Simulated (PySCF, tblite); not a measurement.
**C4H9BS: geometry, infrared bands and NMR shifts**

Aim: predict the infrared bands and NMR shifts of C4H9BS (`C=CCBSC`).

The runs use tblite 0.8.0 and PySCF 2.14.0, with density-fitted response routines of our own; the level of theory stands in each step. All values are computed, except where a source is named. Atoms count from 0, in the outputs and in this text.

## 1. The starting structure

15 atoms, charge 0, multiplicity 1; geometry from: force field or distance geometry start.

Bonds of the start (Å): C0–C1 1.35, C1–C2 1.45, C2–B3 1.59, B3–S4 1.89, S4–C5 1.82, C0–H6 1.09, C0–H7 1.08, C1–H8 1.09, C2–H9 1.12, C2–H10 1.12, B3–H11 1.20, C5–H12 1.13, C5–H13 1.09, C5–H14 1.11.

## 2. Geometry optimisation with GFN2-xTB

Job settings and geometry (Å):

```
{"job": {"kind": "relax", "xc": "GFN2-xTB", "basis": "xTB"}, "charge": 0, "multiplicity": 1}
C      2.567300    -0.651500    -0.096100
C      1.936300     0.531400    -0.253700
C      0.535600     0.583800    -0.617200
B     -0.165200    -0.830100    -0.832900
S     -1.979800    -0.699200    -1.354100
C     -2.775000     0.169200     0.040200
H      3.624300    -0.679000     0.184700
H      2.062300    -1.591400    -0.238000
H      2.479300     1.458200    -0.087800
H      0.415100     1.226400    -1.521000
H     -0.009600     1.095800     0.222900
H      0.018700    -1.641100     0.029500
H     -2.396900    -0.278200     1.001200
H     -3.861200     0.087400     0.029400
H     -2.455600     1.226300    -0.034600
```

Run with:

```bash
> OMP_NUM_THREADS=1 python probes_run.py task.json out
```

One launch serves the whole session: the jobs run in the order shown.

The log of the run:

```text
step      E/eV     max force
  0    -477.68337    2.958
  1    -477.91279    2.251
  2    -478.06608    1.613
  3    -478.19675    0.829
  4    -478.26037    0.401
  5    -478.27227    0.380
  6    -478.28607    0.344
  7    -478.29886    0.455
  8    -478.31459    0.349
  9    -478.32607    0.270
 10    -478.33620    0.218
 11    -478.34581    0.350
 12    -478.35569    0.305
 13    -478.36460    0.273
 14    -478.37259    0.286
 15    -478.38172    0.424
 16    -478.39499    0.596
 17    -478.41307    0.575
 18    -478.43521    0.498
 19    -478.46321    0.552
 20    -478.49801    0.579
 21    -478.54003    0.831
 22    -478.59169    0.882
 23    -478.60539    1.228
 24    -478.68685    0.501
 25    -478.72609    0.412
 26    -478.77098    0.470
 27    -478.79477    0.500
 28    -478.82933    0.550
 29    -478.87113    0.481
 30    -478.90244    0.521
 31    -478.92446    0.436
 32    -478.94233    0.304
 33    -478.95570    0.350
 34    -478.96537    0.455
 35    -478.97227    0.305
 36    -478.97800    0.214
 37    -478.98510    0.213
 38    -478.98959    0.227
 39    -478.99421    0.180
 40    -478.99612    0.094
 41    -478.99760    0.105
 42    -478.99933    0.133
 43    -479.00130    0.125
 44    -479.00281    0.105
 45    -479.00393    0.092
 46    -479.00516    0.117
 47    -479.00684    0.137
 48    -479.00851    0.101
 49    -479.00961    0.071
 50    -479.01031    0.069
 51    -479.01111    0.075
 52    -479.01240    0.104
 53    -479.01415    0.096
 54    -479.01580    0.081
 55    -479.01695    0.069
 56    -479.01773    0.060
 57    -479.01839    0.053
 58    -479.01893    0.046
 59    -479.01937    0.055
 60    -479.01990    0.062
 61    -479.02080    0.088
 62    -479.02232    0.108
 63    -479.02435    0.121
 64    -479.02644    0.099
 65    -479.02820    0.098
 66    -479.02977    0.099
 67    -479.03167    0.098
 68    -479.03362    0.149
 69    -479.03518    0.148
 70    -479.03637    0.118
 71    -479.03736    0.077
 72    -479.03830    0.084
 73    -479.03944    0.071
 74    -479.04072    0.042
 75    -479.04115    0.038
 76    -479.04138    0.040
 77    -479.04163    0.042
 78    -479.04204    0.044
 79    -479.04247    0.043
 80    -479.04287    0.049
 81    -479.04330    0.061
 82    -479.04393    0.068
 83    -479.04476    0.069
 84    -479.04573    0.063
 85    -479.04643    0.061
 86    -479.04723    0.064
 87    -479.04822    0.066
 88    -479.04948    0.071
 89    -479.05048    0.062
 90    -479.05097    0.100
 91    -479.05167    0.053
 92    -479.05220    0.049
 93    -479.05289    0.058
 94    -479.05362    0.065
 95    -479.05429    0.070
 96    -479.05485    0.044
 97    -479.05539    0.054
 98    -479.05591    0.046
 99    -479.05628    0.052
100    -479.05656    0.037
101    -479.05677    0.037
102    -479.05699    0.034
103    -479.05714    0.028
104    -479.05730    0.032
105    -479.05747    0.036
106    -479.05771    0.038
107    -479.05804    0.049
108    -479.05843    0.048
109    -479.05837    0.119
110    -479.05904    0.058
111    -479.05939    0.046
112    -479.05910    0.219
113    -479.06062    0.066
114    -479.06148    0.054
115    -479.05025    0.654
116    -479.06193    0.088
117    -479.06178    0.122
118    -479.06193    0.087
119    -479.06194    0.085
120    -479.06222    0.063
121    -479.06269    0.068
122    -479.06494    0.133
123    -479.05390    0.630
124    -479.06699    0.131
125    -479.06879    0.115
126    -479.07422    0.520
127    -479.07857    0.129
128    -479.08323    0.111
129    -479.08422    0.523
130    -479.09130    0.114
131    -479.09465    0.108
132    -479.09678    0.466
133    -479.10370    0.106
134    -479.10695    0.101
135    -479.10928    0.308
136    -479.11267    0.085
137    -479.11414    0.085
138    -479.11510    0.297
139    -479.11815    0.089
140    -479.11965    0.075
141    -479.12171    0.210
142    -479.12313    0.077
143    -479.12381    0.082
144    -479.12464    0.105
145    -479.12496    0.052
146    -479.12512    0.034
147    -479.12531    0.062
148    -479.12545    0.043
149    -479.12561    0.032
150    -479.12608    0.041
151    -479.12642    0.051
152    -479.12712    0.069
153    -479.12790    0.065
154    -479.12888    0.081
155    -479.12978    0.076
156    -479.13047    0.060
157    -479.13069    0.087
158    -479.13080    0.059
159    -479.13119    0.037
160    -479.13129    0.027
161    -479.13145    0.034
162    -479.13152    0.027
163    -479.13160    0.019
164    -479.13166    0.024
165    -479.13172    0.023
166    -479.13176    0.021
167    -479.13181    0.023
168    -479.13186    0.024
169    -479.13192    0.016
170    -479.13196    0.012
171    -479.13199    0.011
172    -479.13200    0.008
```

Along the way: (not every step is listed)

```csv
step,energy from step 0 (eV),largest force (eV/Å)
0,0.0000,2.9585
1,-0.2294,2.2512
2,-0.3827,1.6130
3,-0.5134,0.8287
4,-0.5770,0.4015
5,-0.5889,0.3803
6,-0.6027,0.3439
7,-0.6155,0.4545
8,-0.6312,0.3490
23,-0.9220,1.2282
38,-1.3062,0.2272
53,-1.3308,0.0960
68,-1.3502,0.1495
83,-1.3614,0.0685
98,-1.3725,0.0458
113,-1.3772,0.0664
128,-1.3999,0.1108
143,-1.4404,0.0815
158,-1.4474,0.0589
167,-1.4484,0.0235
168,-1.4485,0.0245
169,-1.4485,0.0163
170,-1.4486,0.0117
171,-1.4486,0.0110
172,-1.4486,0.0085
```

Close pairs (by a distance rule), those that changed most:

```csv
bond,before (Å),after (Å),change (Å)
B3–S4,1.893,1.758,-0.135
C1–C2,1.448,1.495,+0.047
C5–H12,1.125,1.085,-0.040
C0–C1,1.350,1.320,-0.030
B3–H11,1.198,1.169,-0.029
C2–H10,1.125,1.096,-0.029
C5–H14,1.107,1.085,-0.022
C2–H9,1.115,1.097,-0.019
```

The end geometry stands in the next job.

## 3. Infrared spectrum with GFN2-xTB

Job settings and geometry (Å):

```
{"job": {"kind": "ir", "xc": "GFN2-xTB", "basis": "xTB"}, "charge": 0, "multiplicity": 1}
C      2.753918    -0.276536     0.370614
C      1.866821     0.179138    -0.493866
C      0.389748     0.214119    -0.262814
B     -0.420646    -0.770992    -1.205960
S     -2.176063    -0.859779    -1.205154
C     -2.716902     0.376532     0.029834
H      3.808094    -0.294497     0.152696
H      2.462694    -0.654603     1.337604
H      2.189023     0.547001    -1.459447
H      0.041514     1.243065    -0.412924
H      0.188002    -0.023034     0.787645
H      0.106430    -1.500429    -1.951854
H     -2.328320     0.111042     1.007428
H     -3.801015     0.355959     0.042635
H     -2.367713     1.361003    -0.264005
```

The log of the run:

```text
mode    cm-1     km/mol
  1      34.2      0.32
  2      73.3      1.45
  3     129.1      0.24
  4     154.6      0.91
  5     202.2      2.18
  6     252.6      0.40
  7     337.5      1.17
  8     418.7      3.42
  9     585.7      9.03
 10     618.9      7.08
 11     712.0     13.29
 12     808.4     28.47
 13     822.4     64.06
 14     888.2     18.80
 15     933.2      7.03
 16     933.9     10.19
 17     950.8      5.62
 18     971.3     13.07
 19    1022.4      9.91
 20    1053.3     13.50
 21    1091.3    109.59
 22    1188.4     29.74
 23    1250.5     40.02
 24    1299.5     16.49
 25    1314.7      1.55
 26    1416.2     10.90
 27    1441.7      7.05
 28    1452.4      6.29
 29    1457.2      6.73
 30    1719.2     29.05
 31    2665.9     85.18
 32    2911.3     35.01
 33    2939.3     27.38
 34    3038.4      3.35
 35    3045.4      7.38
 36    3054.9     40.17
 37    3067.3      2.69
 38    3093.7     31.49
 39    3122.4     64.76
```

Which atoms move in the most intense modes:

```csv
cm⁻¹,km/mol,atoms
822,64.1,"B3 26 %, H11 19 %, C2 18 %, H9 13 %"
1091,109.6,"B3 30 %, H9 29 %, H11 23 %"
1250,40.0,"H10 28 %, H9 27 %, C2 22 %"
2666,85.2,H11 92 %
2911,35.0,"H9 79 %, H10 13 %"
3055,40.2,H8 91 %
3094,31.5,"H7 76 %, H6 19 %"
3122,64.8,"H6 73 %, H7 16 %"
```

## 4. Shielding tensors: PBE0/pcSseg-1

Settings changed since step 3:

```diff
@@ -1,2 +1,2 @@
-{"job": {"kind": "ir", "xc": "GFN2-xTB", "basis": "xTB"}, "charge": 0, "multiplicity": 1}
+{"job": {"kind": "nmr", "xc": "PBE0", "basis": "pcSseg-1"}, "charge": 0, "multiplicity": 1}
 C      2.753918    -0.276536     0.370614
```

Level: GIAO PBE0/pcSseg-1 NMR shielding, non-relativistic, gas phase.

The log of the run:

```text
coarse grid: 12640 points
cycle   1  E = -580.3919124769  dE =  4.856e-01  |g| = 3.663e-01  |ddm| = 3.355e+00
cycle   2  E = -580.3969950732  dE = -5.083e-03  |g| = 3.546e-01  |ddm| = 7.010e-01
cycle   3  E = -580.4306965971  dE = -3.370e-02  |g| = 3.527e-02  |ddm| = 3.420e-01
cycle   4  E = -580.4309546765  dE = -2.581e-04  |g| = 2.082e-02  |ddm| = 7.091e-02
cycle   5  E = -580.4310641762  dE = -1.095e-04  |g| = 5.869e-03  |ddm| = 2.658e-02
cycle   6  E = -580.4310723794  dE = -8.203e-06  |g| = 2.285e-03  |ddm| = 7.075e-03
final grid: 116136 points
cycle   7  E = -580.4673902587  dE = -3.270e-05  |g| = 9.618e-03  |ddm| = 3.005e-02
cycle   8  E = -580.4673778659  dE =  1.239e-05  |g| = 1.185e-02  |ddm| = 1.786e-02
cycle   9  E = -580.4674136848  dE = -3.582e-05  |g| = 9.011e-04  |ddm| = 1.052e-02
cycle  10  E = -580.4674138852  dE = -2.003e-07  |g| = 2.704e-04  |ddm| = 9.664e-04
cycle  11  E = -580.4674139021  dE = -1.690e-08  |g| = 1.015e-04  |ddm| = 3.301e-04
cycle  12  E = -580.4674139047  dE = -2.678e-09  |g| = 2.198e-05  |ddm| = 1.147e-04
cycle  13  E = -580.4674139049  dE = -1.261e-10  |g| = 4.618e-06  |ddm| = 2.613e-05
converged SCF energy = -580.4674139049

GIAO shielding tensors (ppm)
atom      isotropic    diamagn.    paramagn.     s11        s22        s33       span
  0 C       68.138     253.774    -185.636    -41.729     90.438    155.704    197.433
  1 C       39.196     255.094    -215.898    -85.059     42.528    160.120    245.179
  2 C      151.796     253.495    -101.699    132.370    156.573    166.446     34.076
  3 B       30.116     193.910    -163.794    -35.443      7.216    118.573    154.016
  4 S      413.170    1058.087    -644.917    149.101    518.673    571.735    422.634
  5 C      169.297     252.249     -82.952    159.236    163.464    185.192     25.956
  6 H       26.529      28.070      -1.542     23.700     25.579     30.307      6.607
  7 H       26.497      32.096      -5.600     23.346     25.827     30.317      6.971
  8 H       25.256      30.351      -5.095     23.620     24.239     27.910      4.290
  9 H       29.411      33.446      -4.034     24.149     30.915     33.169      9.020
 10 H       29.657      34.766      -5.110     24.864     31.680     32.425      7.561
 11 H       24.725      29.514      -4.790     20.840     25.624     27.710      6.871
 12 H       29.490      32.246      -2.756     24.818     27.904     35.747     10.929
 13 H       29.540      28.691       0.849     24.374     27.222     37.023     12.649
 14 H       29.471      31.704      -2.233     24.957     27.931     35.526     10.569
```

Run time: 30 s. Hardware: 1 thread of Arm Neoverse N1, shared host; peak memory 0.72 GiB.

The references, computed at this level on geometries of the same kind, shield at (ppm): 1H TMS 31.72, 13C TMS 186.9, 11B BF3·OEt2 100.1, 33S CS2 504. Their shielding less the atom's gives the shift. The references are single molecules in the gas phase. Atoms listed in one row are averaged.

```csv
atoms,environment,σ (ppm),δ (ppm),δ scaled to CDCl3
C1,alkene CH,39.2,147.7,142.3
C0,terminal =CH2 carbon,68.1,118.8,114.0
C2,allylic sp3 CH2 bonded to B,151.8,35.1,32.4
C5,methyl carbon bonded to S,169.3,17.6,10.9
H11,"hydrogen on a boron bonded to C, S",24.72,6.99,–
H8,hydrogen on an alkene CH,25.26,6.46,6.20
H7,hydrogen on a terminal =CH2 carbon,26.50,5.22,5.03
H6,hydrogen on a terminal =CH2 carbon,26.53,5.19,5.00
"H12, H13, H14",hydrogen on a methyl carbon bonded to S,29.50,2.22,2.20
"H9, H10",hydrogen on an allylic sp3 CH2 bonded to B,29.53,2.18,2.16
B3,"boron bonded to C, S, H",30.1,70.0,–
S4,"sulfur bonded to C, B",413,91,–
```

The scaled column applies a straight-line fit of computed shieldings to shifts measured in CDCl3, with any fitted terms for Cl, Br or S neighbours (root-mean-square error 0.16 ppm for H, 1.9 ppm for C).

The run also stored atomic charges by several schemes (e):

```csv
atoms,Mulliken,IAO,Hirshfeld,ESP fit
C0,-0.17,-0.34,-0.12,-0.51
C1,-0.22,-0.11,-0.04,-0.12
C2,-0.42,-0.40,-0.14,-0.20
B3,0.21,-0.05,0.09,0.30
S4,-0.16,0.16,0.00,-0.25
C5,-0.39,-0.51,-0.11,-0.26
```

Mayer bond orders: C0–C1 2.00, C1–C2 1.04, C2–B3 0.97, B3–S4 1.31, S4–C5 1.00.

## 5. What came out

| quantity | value |
| --- | --- |
| strongest single infrared mode (GFN2-xTB) | 1091 cm⁻¹, 110 km/mol |
| zero-point energy (GFN2-xTB) | 75.0 kcal/mol |
| 13C shifts against TMS (PBE0/pcSseg-1) | 147.7, 118.8, 35.1, 17.6 ppm |
| 1H shifts against TMS (PBE0/pcSseg-1) | 6.99, 6.46, 5.22, 5.19, 2.22, 2.18 ppm |
| 11B shifts against BF3·OEt2 (PBE0/pcSseg-1) | 70.0 ppm |
| 33S shifts against CS2 (PBE0/pcSseg-1) | 91 ppm |

What this shows: Over 172 steps the energy fell by 1.449 eV; of the bonded pairs, B3–S4 changed most, 1.893 to 1.758 Å. No mode is imaginary among the 39: a minimum at this level. The strongest single mode, at 1091 cm⁻¹, is spread over several atoms, B3, H9, H11 among them. Unscaled tight-binding wavenumbers are off by several per cent, some by more. Its intensities can rank the bands wrongly. C1 (alkene CH) lies farthest downfield among carbon, at 147.7 ppm; the olefinic region. At PBE0/pcSseg-1: The largest span, 423 ppm, is at S4, where the paramagnetic term is -645 ppm.
